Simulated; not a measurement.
# C3H9Ga: relaxing the atoms and nudged elastic band, part 2 of 3

Aim: for C3H9Ga, 3 runs in a chain (relaxing the atoms and nudged elastic band).

DFT PBE0, Gaussian basis def2-SVP. Earlier steps stand in the parts before.

## 3. Relaxing the atoms

Contents of input.yaml:

```yaml
relax:
  f_tol: 0.001
  max_steps: 200
crystal:
  periodic: [false, false, false]
  atoms:
    - { symbol: Ga, position_ang: [0.0, 0.0, 0.0] }
    - { symbol: C, position_ang: [1.976985, 0.012843, -0.001813] }
    - { symbol: H, position_ang: [2.357655, -0.503393, 0.884027] }
    - { symbol: H, position_ang: [2.358194, -0.533778, -0.868815] }
    - { symbol: H, position_ang: [2.395661, 1.019503, -0.018409] }
    - { symbol: C, position_ang: [-3.894915, -0.795317, 0.002701] }
    - { symbol: H, position_ang: [-3.376763, -1.152972, 0.893825] }
    - { symbol: H, position_ang: [-3.378413, -1.150956, -0.890185] }
    - { symbol: H, position_ang: [-4.922555, -1.162, 0.003237] }
    - { symbol: C, position_ang: [-3.904917, 0.744649, 0.004451] }
    - { symbol: H, position_ang: [-4.423069, 1.102304, -0.886672] }
    - { symbol: H, position_ang: [-4.42142, 1.100288, 0.897338] }
    - { symbol: H, position_ang: [-2.877277, 1.111332, 0.003916] }
basis:
  gaussian: { orbitals: def2-SVP }
hamiltonian:
  xc: pbe0
scf:
  lower_state_search: "off"
```

The run is started by

```console
$ dft run input.yaml --threads 8 --pin off --max-ram 16384MiB --backend cpu --events-out ev --progress --plain --runs-dir out
```

Output:

```text
Warning: RAYON_NUM_THREADS=8 ignored (pool sized by the plan → 8); use --threads N
The last accepted step is kept in <dir> (removed where the run ends without a failure and the disk answers)
Engine: dft, x86_64-unknown-linux-gnu
Functional definition: PBE0
  parameter a = 0.25
  parameter kappa = 0.804
  parameter beta = 0.06672455060314922
  exchange = (1 - a)*pbe_x(kappa = kappa, mu = beta*pi^2/3) + a*exact_x
  correlation = pbe_c(beta = beta)
these checks for a lower state are left out or cut short: stability, starts, cluster_reference, orbital_swaps, neighbouring_geometries, increment
1319 factors; integrals over basis functions are off by at most 3.2e-4 eV
mean field evaluation 1: about -55604.6719 eV, gradient 6.5e1 eV
mean field evaluation 2: about -55599.5975 eV, gradient 7.6e1 eV
mean field evaluation 4: about -55615.2017 eV, gradient 3.3e0 eV
mean field evaluation 8: about -55615.2343 eV, gradient 4.9e-2 eV
mean field evaluation 16: about -55615.2343 eV, gradient 2.4e-5 eV
mean field -55615.23433183 eV, -2043.8221643350 hartree, gradient 5.1e-6 eV, S^2 0.000000; 0 other end points of the search recorded, 0 dependent functions left out
the calculation of the forces begins
reference -55615.23436458 eV, -2043.8221655386 hartree; 29, 29 occupied and 90, 90 virtual orbitals, 1319 factors
relax step   1: F+E_penalty+E_count = -55615.23433183 eV  Δ(F+E_penalty+E_count) = +0.000e0 eV  max|allowed force component| = 1.217e0 eV/Å  Δτ_max = 0.0000 Å  (15 SCF iters, accepted)
[... from here on, the SCF cycles and remarks between the steps are left out ...]
relax step   2: F+E_penalty+E_count = -55615.32028010 eV  Δ(F+E_penalty+E_count) = -8.595e-2 eV  max|allowed force component| = 5.870e-1 eV/Å  Δτ_max = 0.1947 Å  (18 SCF iters, accepted)
relax step   3: F+E_penalty+E_count = -55615.33797344 eV  Δ(F+E_penalty+E_count) = -1.769e-2 eV  max|allowed force component| = 5.250e-2 eV/Å  Δτ_max = 0.1331 Å  (19 SCF iters, accepted)
relax step   4: F+E_penalty+E_count = -55615.33987027 eV  Δ(F+E_penalty+E_count) = -1.897e-3 eV  max|allowed force component| = 3.978e-2 eV/Å  Δτ_max = 0.0653 Å  (20 SCF iters, accepted)
relax step   5: F+E_penalty+E_count = -55615.34072984 eV  Δ(F+E_penalty+E_count) = -8.596e-4 eV  max|allowed force component| = 1.275e-2 eV/Å  Δτ_max = 0.0700 Å  (20 SCF iters, accepted)
relax step   6: F+E_penalty+E_count = -55615.34093005 eV  Δ(F+E_penalty+E_count) = -2.002e-4 eV  max|allowed force component| = 5.343e-3 eV/Å  Δτ_max = 0.0389 Å  (20 SCF iters, accepted)
relax step   7: F+E_penalty+E_count = -55615.34117812 eV  Δ(F+E_penalty+E_count) = -2.481e-4 eV  max|allowed force component| = 1.189e-2 eV/Å  Δτ_max = 0.0520 Å  (19 SCF iters, accepted)
relax step   8: F+E_penalty+E_count = -55615.34147063 eV  Δ(F+E_penalty+E_count) = -2.925e-4 eV  max|allowed force component| = 5.825e-2 eV/Å  Δτ_max = 0.1363 Å  (19 SCF iters, accepted)
relax step   9: F+E_penalty+E_count = -55615.34170706 eV  Δ(F+E_penalty+E_count) = -2.364e-4 eV  max|allowed force component| = 3.366e-2 eV/Å  Δτ_max = 0.0222 Å  (13 SCF iters, accepted)
relax step  10: F+E_penalty+E_count = -55615.34205302 eV  Δ(F+E_penalty+E_count) = -3.460e-4 eV  max|allowed force component| = 1.524e-2 eV/Å  Δτ_max = 0.0630 Å  (19 SCF iters, accepted)
relax step  11: F+E_penalty+E_count = -55615.34224179 eV  Δ(F+E_penalty+E_count) = -1.888e-4 eV  max|allowed force component| = 2.230e-2 eV/Å  Δτ_max = 0.0783 Å  (19 SCF iters, accepted)
relax step  12: F+E_penalty+E_count = -55615.34232795 eV  Δ(F+E_penalty+E_count) = -8.616e-5 eV  max|allowed force component| = 3.942e-2 eV/Å  Δτ_max = 0.0641 Å  (19 SCF iters, accepted)
relax step  13: F+E_penalty+E_count = -55615.34240614 eV  Δ(F+E_penalty+E_count) = -7.819e-5 eV  max|allowed force component| = 3.151e-2 eV/Å  Δτ_max = 0.0196 Å  (14 SCF iters, accepted)
relax step  14: F+E_penalty+E_count = -55615.34254395 eV  Δ(F+E_penalty+E_count) = -1.378e-4 eV  max|allowed force component| = 1.154e-2 eV/Å  Δτ_max = 0.0556 Å  (20 SCF iters, accepted)
relax step  15: F+E_penalty+E_count = -55615.34259382 eV  Δ(F+E_penalty+E_count) = -4.987e-5 eV  max|allowed force component| = 1.244e-2 eV/Å  Δτ_max = 0.0544 Å  (20 SCF iters, accepted)
relax step  16: F+E_penalty+E_count = -55615.34260635 eV  Δ(F+E_penalty+E_count) = -1.253e-5 eV  max|allowed force component| = 1.290e-2 eV/Å  Δτ_max = 0.0254 Å  (19 SCF iters, accepted)
relax step  17: F+E_penalty+E_count = -55615.34261742 eV  Δ(F+E_penalty+E_count) = -1.107e-5 eV  max|allowed force component| = 9.355e-3 eV/Å  Δτ_max = 0.0135 Å  (14 SCF iters, accepted)
relax step  18: F+E_penalty+E_count = -55615.34263210 eV  Δ(F+E_penalty+E_count) = -1.468e-5 eV  max|allowed force component| = 3.522e-3 eV/Å  Δτ_max = 0.0198 Å  (15 SCF iters, accepted)
relax step  19: F+E_penalty+E_count = -55615.34263580 eV  Δ(F+E_penalty+E_count) = -3.696e-6 eV  max|allowed force component| = 2.064e-3 eV/Å  Δτ_max = 0.0126 Å  (14 SCF iters, accepted)
relax step  20: F+E_penalty+E_count = -55615.34263749 eV  Δ(F+E_penalty+E_count) = -1.693e-6 eV  max|allowed force component| = 9.859e-4 eV/Å  Δτ_max = 0.0089 Å  (14 SCF iters, accepted)
relax step  21: F+E_penalty+E_count = -55615.34264007 eV  Δ(F+E_penalty+E_count) = -2.580e-6 eV  max|allowed force component| = 2.673e-3 eV/Å  Δτ_max = 0.0125 Å  (14 SCF iters, accepted)
relax step  22: F+E_penalty+E_count = -55615.34264487 eV  Δ(F+E_penalty+E_count) = -4.799e-6 eV  max|allowed force component| = 6.433e-3 eV/Å  Δτ_max = 0.0219 Å  (20 SCF iters, accepted)
relax step  23: F+E_penalty+E_count = -55615.34265021 eV  Δ(F+E_penalty+E_count) = -5.334e-6 eV  max|allowed force component| = 8.078e-3 eV/Å  Δτ_max = 0.0064 Å  (11 SCF iters, accepted)
relax step  24: F+E_penalty+E_count = -55615.34266177 eV  Δ(F+E_penalty+E_count) = -1.156e-5 eV  max|allowed force component| = 1.825e-2 eV/Å  Δτ_max = 0.0337 Å  (19 SCF iters, accepted)
relax step  25: F+E_penalty+E_count = -55615.34267438 eV  Δ(F+E_penalty+E_count) = -1.261e-5 eV  max|allowed force component| = 1.233e-2 eV/Å  Δτ_max = 0.0014 Å  (12 SCF iters, accepted)
relax step  26: F+E_penalty+E_count = -55615.34271212 eV  Δ(F+E_penalty+E_count) = -3.774e-5 eV  max|allowed force component| = 8.223e-3 eV/Å  Δτ_max = 0.0251 Å  (19 SCF iters, accepted)
relax step  27: F+E_penalty+E_count = -55615.34274491 eV  Δ(F+E_penalty+E_count) = -3.279e-5 eV  max|allowed force component| = 2.599e-2 eV/Å  Δτ_max = 0.0662 Å  (18 SCF iters, accepted)
relax step  28: F+E_penalty+E_count = -55615.34277607 eV  Δ(F+E_penalty+E_count) = -3.116e-5 eV  max|allowed force component| = 2.539e-2 eV/Å  Δτ_max = 0.0052 Å  (14 SCF iters, accepted)
relax step  29: F+E_penalty+E_count = -55615.34282829 eV  Δ(F+E_penalty+E_count) = -5.222e-5 eV  max|allowed force component| = 1.955e-2 eV/Å  Δτ_max = 0.0246 Å  (20 SCF iters, accepted)
relax step  30: F+E_penalty+E_count = -55615.34284839 eV  Δ(F+E_penalty+E_count) = -2.010e-5 eV  max|allowed force component| = 3.627e-2 eV/Å  Δτ_max = 0.0940 Å  (18 SCF iters, accepted)
relax step  31: F+E_penalty+E_count = -55615.34292780 eV  Δ(F+E_penalty+E_count) = -7.941e-5 eV  max|allowed force component| = 1.186e-2 eV/Å  Δτ_max = 0.0165 Å  (13 SCF iters, accepted)
relax step  32: F+E_penalty+E_count = -55615.34296701 eV  Δ(F+E_penalty+E_count) = -3.921e-5 eV  max|allowed force component| = 7.935e-3 eV/Å  Δτ_max = 0.0318 Å  (18 SCF iters, accepted)
relax step  33: F+E_penalty+E_count = -55615.34297668 eV  Δ(F+E_penalty+E_count) = -9.661e-6 eV  max|allowed force component| = 2.207e-2 eV/Å  Δτ_max = 0.0602 Å  (18 SCF iters, accepted)
relax step  34: F+E_penalty+E_count = -55615.34300450 eV  Δ(F+E_penalty+E_count) = -2.782e-5 eV  max|allowed force component| = 1.015e-2 eV/Å  Δτ_max = 0.0144 Å  (12 SCF iters, accepted)
relax step  35: F+E_penalty+E_count = -55615.34302273 eV  Δ(F+E_penalty+E_count) = -1.823e-5 eV  max|allowed force component| = 3.078e-3 eV/Å  Δτ_max = 0.0087 Å  (14 SCF iters, accepted)
relax step  36: F+E_penalty+E_count = -55615.34307682 eV  Δ(F+E_penalty+E_count) = -5.409e-5 eV  max|allowed force component| = 3.585e-3 eV/Å  Δτ_max = 0.0427 Å  (19 SCF iters, accepted)
relax step  37: F+E_penalty+E_count = -55615.34082774 eV  Δ(F+E_penalty+E_count) = +2.249e-3 eV  max|allowed force component| = 1.339e-1 eV/Å  Δτ_max = 0.1978 Å  (18 SCF iters, rejected (line search))
relax step  38: F+E_penalty+E_count = -55615.34305525 eV  Δ(F+E_penalty+E_count) = +2.157e-5 eV  max|allowed force component| = 3.310e-2 eV/Å  Δτ_max = 0.0966 Å  (19 SCF iters, rejected (line search))
relax step  39: F+E_penalty+E_count = -55615.34314974 eV  Δ(F+E_penalty+E_count) = -7.292e-5 eV  max|allowed force component| = 1.018e-2 eV/Å  Δτ_max = 0.0468 Å  (19 SCF iters, accepted)
relax step  40: F+E_penalty+E_count = -55615.34291909 eV  Δ(F+E_penalty+E_count) = +2.307e-4 eV  max|allowed force component| = 4.892e-2 eV/Å  Δτ_max = 0.0977 Å  (19 SCF iters, rejected (line search))
relax step  41: F+E_penalty+E_count = -55615.34320430 eV  Δ(F+E_penalty+E_count) = -5.456e-5 eV  max|allowed force component| = 1.492e-2 eV/Å  Δτ_max = 0.0346 Å  (20 SCF iters, accepted)
relax step  42: F+E_penalty+E_count = -55615.34323849 eV  Δ(F+E_penalty+E_count) = -3.418e-5 eV  max|allowed force component| = 2.270e-2 eV/Å  Δτ_max = 0.0488 Å  (19 SCF iters, accepted)
relax step  43: F+E_penalty+E_count = -55615.34327698 eV  Δ(F+E_penalty+E_count) = -3.849e-5 eV  max|allowed force component| = 1.496e-2 eV/Å  Δτ_max = 0.0045 Å  (13 SCF iters, accepted)
relax step  44: F+E_penalty+E_count = -55615.34335188 eV  Δ(F+E_penalty+E_count) = -7.490e-5 eV  max|allowed force component| = 7.982e-3 eV/Å  Δτ_max = 0.0229 Å  (19 SCF iters, accepted)
relax step  45: F+E_penalty+E_count = -55615.34345510 eV  Δ(F+E_penalty+E_count) = -1.032e-4 eV  max|allowed force component| = 1.284e-2 eV/Å  Δτ_max = 0.0560 Å  (19 SCF iters, accepted)
relax step  46: F+E_penalty+E_count = -55615.34009863 eV  Δ(F+E_penalty+E_count) = +3.356e-3 eV  max|allowed force component| = 2.526e-1 eV/Å  Δτ_max = 0.1954 Å  (19 SCF iters, rejected (line search))
relax step  47: F+E_penalty+E_count = -55615.34334846 eV  Δ(F+E_penalty+E_count) = +1.066e-4 eV  max|allowed force component| = 7.011e-2 eV/Å  Δτ_max = 0.0954 Å  (19 SCF iters, rejected (line search))
relax step  48: F+E_penalty+E_count = -55615.34353647 eV  Δ(F+E_penalty+E_count) = -8.137e-5 eV  max|allowed force component| = 1.751e-2 eV/Å  Δτ_max = 0.0457 Å  (20 SCF iters, accepted)
relax step  49: F+E_penalty+E_count = -55615.34352715 eV  Δ(F+E_penalty+E_count) = +9.321e-6 eV  max|allowed force component| = 5.180e-2 eV/Å  Δτ_max = 0.0701 Å  (19 SCF iters, rejected (line search))
relax step  50: F+E_penalty+E_count = -55615.34361298 eV  Δ(F+E_penalty+E_count) = -7.651e-5 eV  max|allowed force component| = 1.300e-2 eV/Å  Δτ_max = 0.0334 Å  (18 SCF iters, accepted)
relax step  51: F+E_penalty+E_count = -55615.34371692 eV  Δ(F+E_penalty+E_count) = -1.039e-4 eV  max|allowed force component| = 1.688e-2 eV/Å  Δτ_max = 0.0483 Å  (19 SCF iters, accepted)
relax step  52: F+E_penalty+E_count = -55615.34377729 eV  Δ(F+E_penalty+E_count) = -6.037e-5 eV  max|allowed force component| = 4.207e-2 eV/Å  Δτ_max = 0.0725 Å  (19 SCF iters, accepted)
relax step  53: F+E_penalty+E_count = -55615.34384517 eV  Δ(F+E_penalty+E_count) = -6.788e-5 eV  max|allowed force component| = 3.029e-2 eV/Å  Δτ_max = 0.0045 Å  (14 SCF iters, accepted)
relax step  54: F+E_penalty+E_count = -55615.34403196 eV  Δ(F+E_penalty+E_count) = -1.868e-4 eV  max|allowed force component| = 8.139e-3 eV/Å  Δτ_max = 0.0362 Å  (19 SCF iters, accepted)
relax step  55: F+E_penalty+E_count = -55615.34432205 eV  Δ(F+E_penalty+E_count) = -2.901e-4 eV  max|allowed force component| = 3.488e-2 eV/Å  Δτ_max = 0.1286 Å  (19 SCF iters, accepted)
relax step  56: F+E_penalty+E_count = -55615.34449228 eV  Δ(F+E_penalty+E_count) = -1.702e-4 eV  max|allowed force component| = 3.366e-2 eV/Å  Δτ_max = 0.0411 Å  (19 SCF iters, accepted)
relax step  57: F+E_penalty+E_count = -55615.34486096 eV  Δ(F+E_penalty+E_count) = -3.687e-4 eV  max|allowed force component| = 2.606e-2 eV/Å  Δτ_max = 0.0821 Å  (19 SCF iters, accepted)
relax step  58: F+E_penalty+E_count = -55615.34489059 eV  Δ(F+E_penalty+E_count) = -2.963e-5 eV  max|allowed force component| = 7.116e-2 eV/Å  Δτ_max = 0.1074 Å  (19 SCF iters, accepted)
relax step  59: F+E_penalty+E_count = -55615.34524504 eV  Δ(F+E_penalty+E_count) = -3.545e-4 eV  max|allowed force component| = 4.816e-2 eV/Å  Δτ_max = 0.0157 Å  (14 SCF iters, accepted)
relax step  60: F+E_penalty+E_count = -55615.34547628 eV  Δ(F+E_penalty+E_count) = -2.312e-4 eV  max|allowed force component| = 3.683e-2 eV/Å  Δτ_max = 0.0230 Å  (20 SCF iters, accepted)
relax step  61: F+E_penalty+E_count = -55615.34634268 eV  Δ(F+E_penalty+E_count) = -8.664e-4 eV  max|allowed force component| = 3.944e-2 eV/Å  Δτ_max = 0.1468 Å  (18 SCF iters, accepted)
relax step  62: F+E_penalty+E_count = -55615.34665964 eV  Δ(F+E_penalty+E_count) = -3.170e-4 eV  max|allowed force component| = 1.532e-1 eV/Å  Δτ_max = 0.1986 Å  (19 SCF iters, accepted)
relax step  63: F+E_penalty+E_count = -55615.34756297 eV  Δ(F+E_penalty+E_count) = -9.033e-4 eV  max|allowed force component| = 7.112e-2 eV/Å  Δτ_max = 0.0097 Å  (15 SCF iters, accepted)
relax step  64: F+E_penalty+E_count = -55615.34841685 eV  Δ(F+E_penalty+E_count) = -8.539e-4 eV  max|allowed force component| = 2.448e-2 eV/Å  Δτ_max = 0.0771 Å  (19 SCF iters, accepted)
relax step  65: F+E_penalty+E_count = -55615.34953975 eV  Δ(F+E_penalty+E_count) = -1.123e-3 eV  max|allowed force component| = 7.300e-2 eV/Å  Δτ_max = 0.1950 Å  (19 SCF iters, accepted)
relax step  66: F+E_penalty+E_count = -55615.35027548 eV  Δ(F+E_penalty+E_count) = -7.357e-4 eV  max|allowed force component| = 5.173e-2 eV/Å  Δτ_max = 0.0668 Å  (18 SCF iters, accepted)
relax step  67: F+E_penalty+E_count = -55615.35109433 eV  Δ(F+E_penalty+E_count) = -8.189e-4 eV  max|allowed force component| = 2.006e-2 eV/Å  Δτ_max = 0.0817 Å  (18 SCF iters, accepted)
relax step  68: F+E_penalty+E_count = -55615.35126144 eV  Δ(F+E_penalty+E_count) = -1.671e-4 eV  max|allowed force component| = 9.924e-3 eV/Å  Δτ_max = 0.0602 Å  (20 SCF iters, accepted)
relax step  69: F+E_penalty+E_count = -55615.35128567 eV  Δ(F+E_penalty+E_count) = -2.423e-5 eV  max|allowed force component| = 5.638e-3 eV/Å  Δτ_max = 0.0068 Å  (13 SCF iters, accepted)
relax step  70: F+E_penalty+E_count = -55615.35130119 eV  Δ(F+E_penalty+E_count) = -1.552e-5 eV  max|allowed force component| = 3.906e-3 eV/Å  Δτ_max = 0.0086 Å  (12 SCF iters, accepted)
relax step  71: F+E_penalty+E_count = -55615.35132082 eV  Δ(F+E_penalty+E_count) = -1.963e-5 eV  max|allowed force component| = 6.250e-3 eV/Å  Δτ_max = 0.0203 Å  (19 SCF iters, accepted)
relax step  72: F+E_penalty+E_count = -55615.35132395 eV  Δ(F+E_penalty+E_count) = -3.129e-6 eV  max|allowed force component| = 3.420e-3 eV/Å  Δτ_max = 0.0061 Å  (12 SCF iters, accepted)
relax step  73: F+E_penalty+E_count = -55615.35132445 eV  Δ(F+E_penalty+E_count) = -5.035e-7 eV  max|allowed force component| = 3.823e-4 eV/Å  Δτ_max = 0.0009 Å  (11 SCF iters, accepted)
Total energy: -55615.35135536 eV, -2043.8264648703 hartree
Atom 0 at     0.204244     1.515851     0.000654 Å, force    -0.000088     0.000099    -0.000051 eV/Å
Atom 1 at     1.215418    -0.253356    -0.001739 Å, force     0.000170    -0.000176     0.000081 eV/Å
Atom 2 at     0.983193    -0.855094     0.895722 Å, force    -0.000048     0.000018    -0.000079 eV/Å
Atom 3 at     0.960547    -0.865924    -0.885602 Å, force     0.000010     0.000034    -0.000008 eV/Å
Atom 4 at     2.308130    -0.087739    -0.016584 Å, force    -0.000082     0.000023     0.000025 eV/Å
Atom 5 at    -2.952034    -0.508033     0.002308 Å, force     0.000156    -0.000382     0.000041 eV/Å
Atom 6 at    -2.300266    -0.454856     0.889892 Å, force    -0.000110     0.000053    -0.000051 eV/Å
Atom 7 at    -2.304923    -0.454126    -0.888618 Å, force    -0.000090     0.000052     0.000036 eV/Å
Atom 8 at    -3.413066    -1.508239     0.003138 Å, force     0.000044     0.000255    -0.000013 eV/Å
Atom 9 at    -3.995145     0.595961     0.005477 Å, force    -0.000144     0.000373    -0.000002 eV/Å
Atom 10 at    -4.647241     0.537963    -0.879866 Å, force     0.000108    -0.000056     0.000066 eV/Å
Atom 11 at    -4.642665     0.537212     0.894122 Å, force     0.000103    -0.000055    -0.000044 eV/Å
Atom 12 at    -3.527026     1.592885     0.004698 Å, force    -0.000028    -0.000238    -0.000001 eV/Å
Dipole moment:     0.019124    -0.134386    -0.000115 e Å
Checks for a lower state left out: stability, starts, cluster_reference, orbital_swaps, neighbouring_geometries, increment
```

Run time: 50 s. Hardware: 8 threads of Intel Xeon Platinum 8488C (Sapphire Rapids), shared host; peak memory 0.27 GiB.

Step by step:

```
step  E - E(step 1) (eV)  largest force component (eV/Å)
   1              0.0000                          1.2172
   2             -0.0859                          0.5870
   3             -0.1036                          0.0525
   4             -0.1055                          0.0398
   5             -0.1064                          0.0128
   6             -0.1066                          0.0053
   7             -0.1068                          0.0119
   8             -0.1071                          0.0582
   9             -0.1074                          0.0337
  10             -0.1077                          0.0152
  11             -0.1079                          0.0223
  12             -0.1080                          0.0394
  13             -0.1081                          0.0315
  14             -0.1082                          0.0115
  15             -0.1083                          0.0124
  16             -0.1083                          0.0129
  17             -0.1083                          0.0094
  18             -0.1083                          0.0035
  19             -0.1083                          0.0021
  20             -0.1083                          0.0010
  21             -0.1083                          0.0027
  22             -0.1083                          0.0064
  23             -0.1083                          0.0081
  24             -0.1083                          0.0183
  25             -0.1083                          0.0123
  26             -0.1084                          0.0082
  27             -0.1084                          0.0260
  28             -0.1084                          0.0254
  29             -0.1085                          0.0196
  30             -0.1085                          0.0363
  31             -0.1086                          0.0119
  32             -0.1086                          0.0079
  33             -0.1086                          0.0221
  34             -0.1087                          0.0101
  35             -0.1087                          0.0031
  36             -0.1087                          0.0036
  37             -0.1065                          0.1339
  38             -0.1087                          0.0331
  39             -0.1088                          0.0102
  40             -0.1086                          0.0489
  41             -0.1089                          0.0149
  42             -0.1089                          0.0227
  43             -0.1089                          0.0150
  44             -0.1090                          0.0080
  45             -0.1091                          0.0128
  46             -0.1058                          0.2526
  47             -0.1090                          0.0701
  48             -0.1092                          0.0175
  49             -0.1092                          0.0518
  50             -0.1093                          0.0130
  51             -0.1094                          0.0169
  52             -0.1094                          0.0421
  53             -0.1095                          0.0303
  54             -0.1097                          0.0081
  55             -0.1100                          0.0349
  56             -0.1102                          0.0337
  57             -0.1105                          0.0261
  58             -0.1106                          0.0712
  59             -0.1109                          0.0482
  60             -0.1111                          0.0368
  61             -0.1120                          0.0394
  62             -0.1123                          0.1532
  63             -0.1132                          0.0711
  64             -0.1141                          0.0245
  65             -0.1152                          0.0730
  66             -0.1159                          0.0517
  67             -0.1168                          0.0201
  68             -0.1169                          0.0099
  69             -0.1170                          0.0056
  70             -0.1170                          0.0039
  71             -0.1170                          0.0063
  72             -0.1170                          0.0034
  73             -0.1170                          0.0004
```

Step 1 is the start. Steps 37, 38, 40, 46, 47, 49 were tried and not accepted.

Before: Bond lengths: Ga1–C2 1.977 Å, C2–H3 1.094 Å, C2–H4 1.094 Å, C2–H5 1.090 Å, C6–H7 1.091 Å, C6–H8 1.091 Å, C6–H9 1.091 Å, C6–C10 1.540 Å, C10–H11 1.091 Å, C10–H12 1.091 Å, C10–H13 1.091 Å. Angles (14 of 18 angles, heavy atoms first): Ga1–C2–H3 110.1°, Ga1–C2–H4 110.2°, Ga1–C2–H5 113.0°, H7–C6–C10 109.3°, H8–C6–C10 109.3°, H9–C6–C10 109.3°, C6–C10–H11 109.3°, C6–C10–H12 109.3°, C6–C10–H13 109.3°, H3–C2–H4 106.6°, H3–C2–H5 108.3°, H4–C2–H5 108.4°, H7–C6–H8 109.7°, H7–C6–H9 109.7°.

After: Bond lengths: Ga1–C2 2.038 Å, C2–H3 1.105 Å, C2–H4 1.105 Å, C2–H5 1.105 Å, C6–H7 1.102 Å, C6–H8 1.102 Å, C6–H9 1.101 Å, C6–C10 1.519 Å, C10–H11 1.101 Å, C10–H12 1.101 Å, C10–H13 1.101 Å. Angles (14 of 18 angles, heavy atoms first): Ga1–C2–H3 111.6°, Ga1–C2–H4 111.6°, Ga1–C2–H5 111.1°, H7–C6–C10 111.7°, H8–C6–C10 111.7°, H9–C6–C10 111.9°, C6–C10–H11 111.5°, C6–C10–H12 111.5°, C6–C10–H13 111.5°, H3–C2–H4 107.4°, H3–C2–H5 107.5°, H4–C2–H5 107.5°, H7–C6–H8 107.5°, H7–C6–H9 106.9°.

(Part 2 of 3 ends here.)
